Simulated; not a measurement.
# TaGe2: a trial structure relaxed, part 3 of 4

The task: take a trial cell of TaGe2 to zero force and stress.

DFT PBE, scalar-relativistic, plane waves, PAW.

## 4. Coarse relaxation, continued

The end of the coarse run is made exact in the group found at a tolerance of 0.06 Å and reduced to its primitive cell.

The input, input.yaml:

```yaml
crystal:
  lattice:
    - [4.9003404038, 0.0, 0.0]
    - [-2.4501702019, 4.2438192769, 0.0]
    - [0.0, 0.0, 5.0881683901]
  atoms:
    - { symbol: Ta, position: [0.3333333333, 0.6666666667, 0.75] }
    - { symbol: Ta, position: [0.6666666667, 0.3333333333, 0.25] }
    - { symbol: Ge, position: [0.3333333333, 0.6666666667, 0.25] }
    - { symbol: Ge, position: [0.6666666667, 0.3333333333, 0.75] }
    - { symbol: Ge, position: [0.0, 0.0, 0.0] }
    - { symbol: Ge, position: [0.0, 0.0, 0.5] }
basis:
  ecutwfc: 420
kpoints:
  mp_grid: { grid: [6, 6, 4] }
hamiltonian:
  xc: pbe
scf:
  occupations: { method: gaussian, width: 0.1 }
  lower_state_search: "off"
output:
  forces: true
  stress: true
  eigenvalues: true
relax:
  adjacent_minimum: "off"
  f_tol: 0.04
  max_steps: 70
  cell: { stress_tol: 0.4 }
```

Command:

```
$ dft run input.yaml --threads 1 --pin off --max-ram 2560MiB --backend cpu --events-out ev --progress --plain --runs-dir out
```

Standard output:

```text
Warning: RAYON_NUM_THREADS=1 ignored (pool sized by the plan → 1); use --threads N
Engine: dft, x86_64-unknown-linux-gnu
Pseudopotentials: kind: paw
Pseudopotential: Ta, paw, valence charge 13, recommended cutoff 420 eV (normal), Ta.paw
Pseudopotential: Ge, paw, valence charge 14, recommended cutoff 420 eV (normal), Ge.paw
Functional definition: PBE
  parameter kappa = 0.804
  parameter beta = 0.06672455060314922
  exchange = pbe_x(kappa = kappa, mu = beta*pi^2/3)
  correlation = pbe_c(beta = beta)
Crystal: 6 atoms, lattice volume = 105.814 Å³
Basis set: ecut = 420 eV, 2099 PW (Γ), exchange–correlation on 72×72×72 points (8 copies of the dense FFT grid, shifted against one another)
Bands: 50, of which v1, the nominal top of the filled ones, is band 41 counted from 1 (40 counted from 0)
Symmetry: 24 space group operations
Space group: P63/mmc (ITA 194), of the structure as read, at distance tolerance 4.7e-5 Å
k-points: 21 of 144
Non-local potential: Ta, projectors of the file, l = 0: 3, l = 1: 2, l = 2: 2, l = 3: 1
Non-local potential: Ge, projectors of the file, l = 0: 2, l = 1: 2, l = 2: 3, l = 3: 1
PAW form: soft (Blöchl's): semilocal exchange-correlation on the pseudo side does not see the compensation charge
PAW one-centre angular grid: Ta, 590 points (default); XC on 64 Gauss nodes
PAW one-centre angular grid: Ge, 590 points (default); XC on 64 Gauss nodes
Initial density: superposition of atomic densities (neutral atoms: chi_scale 0, normalization atom), corrected by the library's trained network
Initial wavefunctions: pseudopotential atomic-orbital guess
Functional: x = pbe(κ = 0.804, μ = 0.2195149727645171), c = pbe(β = 0.06672455060314922)
SCF iter   1: F=—  HF=-37042.758937 eV  |F-HF|=—  |Δ(HF+E_count)|=         —  Δρ=5.96e-3  dr2=4.78e-2  ethr=1.77e-3  ⟨swp⟩=6.0  Hψ=4238  notcnv=0
preconditioner: auto → Kerker (q_TF=auto, 2.615 Å⁻¹)  [metal: Δε(μ)=0.035 eV  Ē_g=18.975 eV  σ=0.100 eV  W_gap=0.19  n_scr=28 (ndim 8)  ℏωp=29.3 eV  f_vac=0.000  D(μ)=4.47/eV (n_scr^D=28)]
SCF iter   2: F=—  HF=-37042.750901 eV  |F-HF|=—  |Δ(HF+E_count)|=   8.04e-3  Δρ=3.41e-3  dr2=1.56e-2  ethr=5.83e-5  ⟨swp⟩=1.0  Hψ=1218  notcnv=0
SCF iter   3: F=—  HF=-37042.747557 eV  |F-HF|=—  |Δ(HF+E_count)|=   3.34e-3  Δρ=7.40e-4  dr2=4.80e-4  ethr=1.90e-5  ⟨swp⟩=2.8  Hψ=1764  notcnv=0
SCF iter   4: F=—  HF=-37042.747234 eV  |F-HF|=—  |Δ(HF+E_count)|=   3.23e-4  Δρ=3.19e-4  dr2=9.18e-5  ethr=5.85e-7  ⟨swp⟩=2.0  Hψ=1676  notcnv=0
SCF iter   5: F=—  HF=-37042.747309 eV  |F-HF|=—  |Δ(HF+E_count)|=   7.50e-5  Δρ=5.12e-5  dr2=3.54e-6  ethr=1.12e-7  ⟨swp⟩=2.0  Hψ=1253  notcnv=0
SCF iter   6: F=—  HF=-37042.747308 eV  |F-HF|=—  |Δ(HF+E_count)|=   6.00e-7  Δρ=1.09e-5  dr2=2.09e-7  ethr=4.32e-9  ⟨swp⟩=2.0  Hψ=1683  notcnv=0
SCF iter   7: F=-37042.747308 eV  HF=-37042.747308 eV  |F-HF|=7.43e-9  |Δ(HF+E_count)|=   4.13e-8  Δρ=2.22e-6  dr2=7.21e-9  ethr=1.22e-10  ⟨swp⟩=8.0  Hψ=3856  notcnv=0
SCF 1 converged in 7 iterations: F = -37042.747308 eV  dr2 = 7.21e-9
relax step   1: F+E_penalty+E_count = -37042.74730813 eV  Δ(F+E_penalty+E_count) = +0.000e0 eV  max|allowed force component| = 3.855e-18 eV/Å  Δτ_max = 0.0000 Å  P = +0.450 GPa  Ω = 105.814 Å³  (7 SCF iters, dr2 threshold 1.00e-7 eV, accepted)
Crystal: 6 atoms, lattice volume = 100.958 Å³
Basis set: ecut = 420 eV, 1967 PW (Γ), exchange–correlation on 72×72×72 points (8 copies of the dense FFT grid, shifted against one another)
Initial density: handed on by an earlier stage of this run
Initial wavefunctions: those handed on with the density
iter 1 solved again at ethr=1.83e-4 eV; its pass at ethr=3.10e-3 eV (dr2=1.50e-1 eV) is discarded
SCF iter   1: F=—  HF=-37042.808007 eV  |F-HF|=—  |Δ(HF+E_count)|=         —  Δρ=1.06e-2  dr2=1.52e-1  ethr=1.83e-4  ⟨swp⟩=1.0  Hψ=5157  notcnv=0
preconditioner: auto → Kerker (q_TF=auto, 2.635 Å⁻¹)  [metal: Δε(μ)=0.066 eV  Ē_g=18.982 eV  σ=0.100 eV  W_gap=0.36  n_scr=22 (ndim 8)  ℏωp=30.0 eV  f_vac=0.000  D(μ)=3.90/eV (n_scr^D=22)]
SCF iter   2: F=—  HF=-37042.776112 eV  |F-HF|=—  |Δ(HF+E_count)|=   3.19e-2  Δρ=6.04e-3  dr2=5.10e-2  ethr=1.83e-4  ⟨swp⟩=1.0  Hψ=1051  notcnv=0
SCF iter   3: F=—  HF=-37042.760383 eV  |F-HF|=—  |Δ(HF+E_count)|=   1.57e-2  Δρ=1.02e-3  dr2=8.75e-4  ethr=6.22e-5  ⟨swp⟩=2.0  Hψ=1296  notcnv=0
SCF iter   4: F=—  HF=-37042.759970 eV  |F-HF|=—  |Δ(HF+E_count)|=   4.13e-4  Δρ=4.48e-4  dr2=1.56e-4  ethr=1.07e-6  ⟨swp⟩=2.0  Hψ=1736  notcnv=0
SCF iter   5: F=—  HF=-37042.760010 eV  |F-HF|=—  |Δ(HF+E_count)|=   3.98e-5  Δρ=9.05e-5  dr2=1.31e-5  ethr=1.91e-7  ⟨swp⟩=2.1  Hψ=1748  notcnv=0
SCF iter   6: F=-37042.760007 eV  HF=-37042.760007 eV  |F-HF|=3.95e-7  |Δ(HF+E_count)|=   2.45e-6  Δρ=1.57e-5  dr2=5.53e-7  ethr=7.32e-10  ⟨swp⟩=4.0  Hψ=4607  notcnv=0
SCF 2 converged in 6 iterations: F = -37042.760007 eV  dr2 = 5.53e-7
relax step   2: F+E_penalty+E_count = -37042.76000673 eV  Δ(F+E_penalty+E_count) = -1.270e-2 eV  max|allowed force component| = 2.552e-16 eV/Å  Δτ_max = 0.0000 Å  P = +4.479 GPa  Ω = 100.958 Å³  energy of the carried Pulay correction = +1.355e-3 eV  (6 SCF iters, dr2 threshold 6.00e-7 eV, accepted)
Crystal: 6 atoms, lattice volume = 105.342 Å³
Basis set: ecut = 420 eV, 2045 PW (Γ), exchange–correlation on 72×72×72 points (8 copies of the dense FFT grid, shifted against one another)
iter 1 solved again at ethr=6.19e-5 eV; its pass at ethr=3.10e-3 eV (dr2=5.08e-2 eV) is discarded
SCF iter   1: F=—  HF=-37042.850665 eV  |F-HF|=—  |Δ(HF+E_count)|=         —  Δρ=5.25e-3  dr2=5.03e-2  ethr=6.19e-5  ⟨swp⟩=1.0  Hψ=4874  notcnv=0
preconditioner: auto → Kerker (q_TF=auto, 2.617 Å⁻¹)  [metal: Δε(μ)=0.037 eV  Ē_g=18.943 eV  σ=0.100 eV  W_gap=0.20  n_scr=28 (ndim 8)  ℏωp=29.4 eV  f_vac=0.000  D(μ)=4.78/eV (n_scr^D=40)]
SCF iter   2: F=—  HF=-37042.841802 eV  |F-HF|=—  |Δ(HF+E_count)|=   8.86e-3  Δρ=2.96e-3  dr2=1.64e-2  ethr=6.13e-5  ⟨swp⟩=1.5  Hψ=1068  notcnv=0
SCF iter   3: F=—  HF=-37042.837653 eV  |F-HF|=—  |Δ(HF+E_count)|=   4.15e-3  Δρ=6.77e-4  dr2=5.36e-4  ethr=2.00e-5  ⟨swp⟩=2.2  Hψ=1360  notcnv=0
SCF iter   4: F=—  HF=-37042.837456 eV  |F-HF|=—  |Δ(HF+E_count)|=   1.96e-4  Δρ=2.77e-4  dr2=9.64e-5  ethr=6.54e-7  ⟨swp⟩=2.0  Hψ=1744  notcnv=0
SCF iter   5: F=—  HF=-37042.837428 eV  |F-HF|=—  |Δ(HF+E_count)|=   2.80e-5  Δρ=4.22e-5  dr2=4.36e-6  ethr=1.18e-7  ⟨swp⟩=2.8  Hψ=1814  notcnv=0
SCF iter   6: F=-37042.837427 eV  HF=-37042.837427 eV  |F-HF|=2.94e-7  |Δ(HF+E_count)|=   9.75e-7  Δρ=1.21e-5  dr2=1.99e-7  ethr=7.32e-10  ⟨swp⟩=6.8  Hψ=4014  notcnv=0
SCF 3 converged in 6 iterations: F = -37042.837427 eV  dr2 = 1.99e-7
relax step   3: F+E_penalty+E_count = -37042.83742720 eV  Δ(F+E_penalty+E_count) = -7.742e-2 eV  max|allowed force component| = 2.560e-16 eV/Å  Δτ_max = 0.0000 Å  P = -0.523 GPa  Ω = 105.342 Å³  energy of the carried Pulay correction = +1.463e-4 eV  (6 SCF iters, dr2 threshold 6.00e-7 eV, accepted)
Crystal: 6 atoms, lattice volume = 104.974 Å³
Basis set: ecut = 420 eV, 2021 PW (Γ), exchange–correlation on 72×72×72 points (8 copies of the dense FFT grid, shifted against one another)
iter 1 solved again at ethr=1.75e-7 eV; its pass at ethr=3.10e-3 eV (dr2=1.44e-4 eV) is discarded
SCF iter   1: F=—  HF=-37042.838214 eV  |F-HF|=—  |Δ(HF+E_count)|=         —  Δρ=2.49e-4  dr2=1.43e-4  ethr=1.75e-7  ⟨swp⟩=2.0  Hψ=4239  notcnv=0
preconditioner: auto → Kerker (q_TF=auto, 2.618 Å⁻¹)  [metal: Δε(μ)=0.022 eV  Ē_g=18.871 eV  σ=0.100 eV  W_gap=0.12  n_scr=28 (ndim 8)  ℏωp=29.4 eV  f_vac=0.000  D(μ)=4.95/eV (n_scr^D=52)]
SCF iter   2: F=—  HF=-37042.838294 eV  |F-HF|=—  |Δ(HF+E_count)|=   7.99e-5  Δρ=1.45e-4  dr2=4.84e-5  ethr=1.75e-7  ⟨swp⟩=1.6  Hψ=1076  notcnv=0
SCF iter   3: F=—  HF=-37042.838285 eV  |F-HF|=—  |Δ(HF+E_count)|=   9.59e-6  Δρ=3.38e-5  dr2=1.77e-6  ethr=5.91e-8  ⟨swp⟩=2.0  Hψ=1232  notcnv=0
iter 4 did not close the SCF: its close was put off for the readings that it lacked (scf_convergence_deferred on its scf_iter line)
SCF iter   4: F=-37042.838284 eV  HF=-37042.838284 eV  |F-HF|=1.69e-7  |Δ(HF+E_count)|=   9.45e-7  Δρ=1.07e-5  dr2=2.27e-7  ethr=2.15e-9  ⟨swp⟩=2.0  Hψ=1747  notcnv=0
iter 5 did not close the SCF: its close was put off for the readings that it lacked (scf_convergence_deferred on its scf_iter line)
SCF iter   5: F=-37042.838284 eV  HF=-37042.838284 eV  |F-HF|=7.88e-9  |Δ(HF+E_count)|=   6.22e-8  Δρ=2.11e-6  dr2=1.05e-8  ethr=2.77e-10  ⟨swp⟩=3.0  Hψ=1857  notcnv=0
SCF iter   6: F=-37042.838284 eV  HF=-37042.838284 eV  |F-HF|=1.16e-10  |Δ(HF+E_count)|=   3.06e-9  Δρ=4.46e-7  dr2=2.64e-10  ethr=1.29e-11  ⟨swp⟩=1.7  Hψ=2449  notcnv=0
SCF 4 converged in 6 iterations: F = -37042.838284 eV  dr2 = 2.64e-10
relax step   4: F+E_penalty+E_count = -37042.83828373 eV  Δ(F+E_penalty+E_count) = -8.565e-4 eV  max|allowed force component| = 2.313e-16 eV/Å  Δτ_max = 0.0000 Å  P = -0.086 GPa  Ω = 104.974 Å³  energy of the carried Pulay correction = +2.446e-4 eV  (6 SCF iters, dr2 threshold 6.00e-7 eV, accepted)
Initial wavefunctions: pseudopotential atomic-orbital guess (no wavefunctions were taken with the density)
iter 1 solved again at ethr=1.69e-8 eV; its pass at ethr=3.10e-3 eV (dr2=1.39e-5 eV) is discarded
SCF iter   1: F=—  HF=-37042.836914 eV  |F-HF|=—  |Δ(HF+E_count)|=         —  Δρ=6.46e-4  dr2=9.23e-6  ethr=1.69e-8  ⟨swp⟩=3.0  Hψ=7128  notcnv=0
preconditioner: auto → Kerker (q_TF=auto, 2.618 Å⁻¹)  [metal: Δε(μ)=0.022 eV  Ē_g=18.877 eV  σ=0.100 eV  W_gap=0.13  n_scr=28 (ndim 8)  ℏωp=29.4 eV  f_vac=0.000  D(μ)=4.95/eV (n_scr^D=52)]
SCF iter   2: F=—  HF=-37042.837888 eV  |F-HF|=—  |Δ(HF+E_count)|=   9.74e-4  Δρ=3.28e-4  dr2=2.40e-6  ethr=1.13e-8  ⟨swp⟩=1.7  Hψ=1094  notcnv=0
SCF iter   3: F=—  HF=-37042.838151 eV  |F-HF|=—  |Δ(HF+E_count)|=   2.63e-4  Δρ=5.49e-6  dr2=6.76e-9  ethr=2.92e-9  ⟨swp⟩=1.4  Hψ=1065  notcnv=0
iter 4 did not close the SCF: its close was put off for the readings that it lacked (scf_convergence_deferred on its scf_iter line)
SCF iter   4: F=-37042.838151 eV  HF=-37042.838151 eV  |F-HF|=2.76e-10  |Δ(HF+E_count)|=   1.70e-8  Δρ=1.02e-6  dr2=6.74e-10  ethr=8.24e-12  ⟨swp⟩=2.0  Hψ=1752  notcnv=0
iter 5 did not close the SCF: its close was put off for the readings that it lacked (scf_convergence_deferred on its scf_iter line)
SCF iter   5: F=-37042.838151 eV  HF=-37042.838151 eV  |F-HF|=2.91e-11  |Δ(HF+E_count)|=    0.00e0  Δρ=3.87e-7  dr2=1.10e-10  ethr=1.00e-12  ⟨swp⟩=2.5  Hψ=1753  notcnv=0
SCF iter   6: F=-37042.838151 eV  HF=-37042.838151 eV  |F-HF|=0.00e0  |Δ(HF+E_count)|=  1.46e-11  Δρ=5.98e-8  dr2=4.40e-12  ethr=1.00e-12  ⟨swp⟩=2.0  Hψ=2564  notcnv=0
SCF 5 converged in 6 iterations: F = -37042.838151 eV  dr2 = 4.40e-12
relax step   5: F+E_penalty+E_count = -37042.83815076 eV  Δ(F+E_penalty+E_count) = +1.330e-4 eV  max|allowed force component| = 2.668e-16 eV/Å  Δτ_max = 0.0000 Å  P = -0.086 GPa  Ω = 104.974 Å³  stress off target by 1.68e-1 GPa  SCF on the basis re-selected at this cell (its energy is not comparable with the rows above)  (6 SCF iters)
basis re-selected at this cell: Δ(F+E_penalty+E_count) = +1.330e-4 eV, ΔP = -0.001 GPa vs the last step (what re-selecting the basis moved, of the pressure what is left beyond the Pulay correction that the steps carried, after the strain that the cell walked since its last selection, with what the two solves' SCF thresholds leave and, on support functions, any second-order correction that the steps lacked; it is no measure of the basis error at this ecutwfc). This SCF's stress stands 1.68e-1 GPa from its target on what of the cell is left free (relax.cell.stress_tol is 4.00e-1 GPa) and its largest allowed force component is 2.67e-16 eV/Å (relax.f_tol is 4.00e-2 eV/Å): within both
SCF converged after 6 iterations
Free energy (F): -37042.838151 eV
Harris-Foulkes:  -37042.838151 eV  (|F-HF|=0.00e0)
Internal energy: -37042.813415 eV  (E = F + TS)
E sigma→0 (E₀):  -37042.825783 eV
Entropy (-TS):   -0.024736 eV (-4.123 meV/atom)
Fermi energy:    14.849033 eV
--- Per-component energies (eV) ---
  E_band       = -570.355284
  E_kinetic    = 1177.695783
  E_local      = -9403.240377  (includes V_loc(G=0)·N_el)
  E_nonlocal   = 1698.131658
  E_hartree    = 4046.186584
  E_xc         = -740.829203
  E_vxc        = -668.715455  (∫ρ·V_xc dr)
  E_paw        = -24866.604978  (= ΣΔE_a)
  E_vpaw       = -1466.601797  (= ΣTr[D̂ρ^β])
  E_aug_tail   = 0.001606  (compensation charges beyond the density's cutoff)
  E_ewald      = -8954.154489
  E_smearing   = -0.024736  (= −TS)
  E_closure    = 0.000000  (closes the sum)
  Σ components = -37042.838151   (vs F -37042.838151, Δ=0.00e0)
--- Forces (eV/Å), atoms counted from 1 ---
  atom   1  Ta     0.00000000     0.00000000     0.00000000
  atom   2  Ta     0.00000000    -0.00000000     0.00000000
  atom   3  Ge    -0.00000000     0.00000000     0.00000000
  atom   4  Ge     0.00000000    -0.00000000     0.00000000
  atom   5  Ge    -0.00000000     0.00000000    -0.00000000
  atom   6  Ge    -0.00000000     0.00000000     0.00000000
  max |Σ_I F_I| component: 6.48e-17 eV/Å
--- Stress (GPa, compression-positive) ---
       -0.045313      -0.000000       0.000000
       -0.000000      -0.045313       0.000000
        0.000000       0.000000      -0.168234
  P = ⅓ Tr σ = -0.0863 GPa (-0.863 kbar)
--- Band table (eV; the first three rows and the last of 21) ---
  k-point 0: bands = ["-53.5436", "-53.5410", "-20.1629", "-20.1049", "-20.0192", "-20.0192", "-19.9911", "-19.9911", "-9.9331", "-9.8232", "-9.8232", "-9.7475", "-9.7475", "-9.7387", "-9.7387", "-9.7072", "-9.7072", "-9.6393", "-9.3849", "-9.3844", "-9.3771", "-9.3771", "-9.3737", "-9.3737", "-9.3457", "-9.3457", "-9.3384", "-9.3384", "2.0383", "5.8126", "8.0944", "8.1349", "10.1619", "10.1619", "11.3964", "11.6493", "11.6493", "13.6346", "13.6346", "14.1051", "14.1051", "15.1416", "15.9174", "16.2925", "16.9289", "16.9289", "17.0473", "17.0473", "18.2217", "19.4495"]
  k-point 1: bands = ["-53.5432", "-53.5413", "-20.1588", "-20.1178", "-20.0152", "-20.0152", "-19.9953", "-19.9953", "-9.8901", "-9.8065", "-9.8065", "-9.7462", "-9.7462", "-9.7399", "-9.7399", "-9.7245", "-9.7245", "-9.6823", "-9.3767", "-9.3767", "-9.3743", "-9.3743", "-9.3727", "-9.3725", "-9.3435", "-9.3435", "-9.3384", "-9.3384", "2.4204", "4.9691", "8.3598", "8.4968", "10.2469", "10.2469", "11.1732", "11.1732", "12.1161", "13.1425", "13.8803", "13.8803", "14.1696", "14.7819", "14.7819", "16.1669", "16.1669", "16.9696", "16.9696", "17.8859", "19.2098", "19.8774"]
  k-point 2: bands = ["-53.5422", "-53.5422", "-20.1427", "-20.1427", "-20.0054", "-20.0054", "-20.0054", "-20.0054", "-9.7861", "-9.7861", "-9.7658", "-9.7658", "-9.7658", "-9.7658", "-9.7429", "-9.7429", "-9.7429", "-9.7429", "-9.3756", "-9.3756", "-9.3756", "-9.3756", "-9.3606", "-9.3606", "-9.3399", "-9.3399", "-9.3399", "-9.3399", "3.4973", "3.4973", "9.0708", "9.0708", "10.5652", "10.5652", "10.5652", "10.5652", "11.3100", "11.3100", "14.6100", "14.6100", "14.6100", "14.6100", "16.3544", "16.3544", "16.3544", "16.3544", "16.9217", "16.9217", "18.8425", "18.8425"]
  k-point 20: bands = ["-53.5422", "-53.5422", "-20.1475", "-20.1475", "-20.0078", "-20.0078", "-20.0032", "-20.0032", "-9.7865", "-9.7865", "-9.7651", "-9.7651", "-9.7645", "-9.7645", "-9.7435", "-9.7435", "-9.7415", "-9.7415", "-9.3813", "-9.3813", "-9.3780", "-9.3780", "-9.3574", "-9.3574", "-9.3424", "-9.3424", "-9.3413", "-9.3413", "5.3180", "5.3180", "6.0131", "6.0131", "8.4608", "8.4608", "12.2306", "12.2306", "13.1115", "13.1115", "13.8780", "13.8780", "15.6251", "15.6251", "16.0020", "16.0020", "17.0772", "17.0772", "17.8591", "17.8591", "19.0476", "19.0476"]
--- Relaxed structure (4 steps of the walk, 4 accepted, 1 SCFs on fresh bases) ---
  F+E_penalty+E_count = -37042.83815076 eV   max|allowed force component| = 2.668e-16 eV/Å   (the final SCF, on the basis selected at the relaxed cell)
  cell:  # Å, volume = 104.9743 Å³
    - [4.8248870931803545, 0.0, 0.0]
    - [-2.4124435465901772, 4.178474793085843, 0.0]
    - [0.0, 0.0, 5.206883996725876]
  atoms:
    - { symbol: Ta, position: [0.3333333333333333, 0.6666666666666666, 0.7499999999999998] }
    - { symbol: Ta, position: [0.6666666666666666, 0.3333333333333333, 0.24999999999999997] }
    - { symbol: Ge, position: [0.3333333333333333, 0.6666666666666666, 0.24999999999999997] }
    - { symbol: Ge, position: [0.6666666666666666, 0.3333333333333333, 0.7499999999999998] }
    - { symbol: Ge, position: [-6.067212738970045e-35, 1.0573375036458712e-34, -6.30852400028826e-35] }
    - { symbol: Ge, position: [-1.3232575051430071e-34, -8.997611245630291e-35, 0.49999999999999994] }
```

It took 9.9 s on 1 thread of AMD EPYC 9R45 (Zen 5), shared host; peak memory 0.46 GiB.

Step by step:

| step | energy from step 1 (eV/cell) | largest force component (eV/Å) | pressure (GPa) | volume (Å³) |
| --- | --- | --- | --- | --- |
| 1 | 0.0000 | 0.0000 | 0.45 | 105.81 |
| 2 | -0.0127 | 0.0000 | 4.48 | 100.96 |
| 3 | -0.0901 | 0.0000 | -0.52 | 105.34 |
| 4 | -0.0910 | 0.0000 | -0.09 | 104.97 |
| 5 | -0.0908 | 0.0000 | -0.09 | 104.97 |

Step 1 is the start. Step 5 repeats the geometry before it on a plane-wave basis chosen anew for that cell, so its energy need not be comparable with the rows above.

|  | before | after | change |
| --- | --- | --- | --- |
| a (Å) | 4.900 | 4.825 | -1.5 % |
| b (Å) | 4.900 | 4.825 | -1.5 % |
| c (Å) | 5.088 | 5.207 | +2.3 % |
| volume (Å³/atom) | 17.64 | 17.50 | -0.8 % |
| shortest distance (Å) | 2.544 | 2.603 | +2.3 % |
| space group (0.01 Å) | P6_3/mmc | P6_3/mmc | same |

The run keeps the 24 symmetry operations of the start, so it could not have lowered the symmetry.

(Part 3 of 4 ends here.)
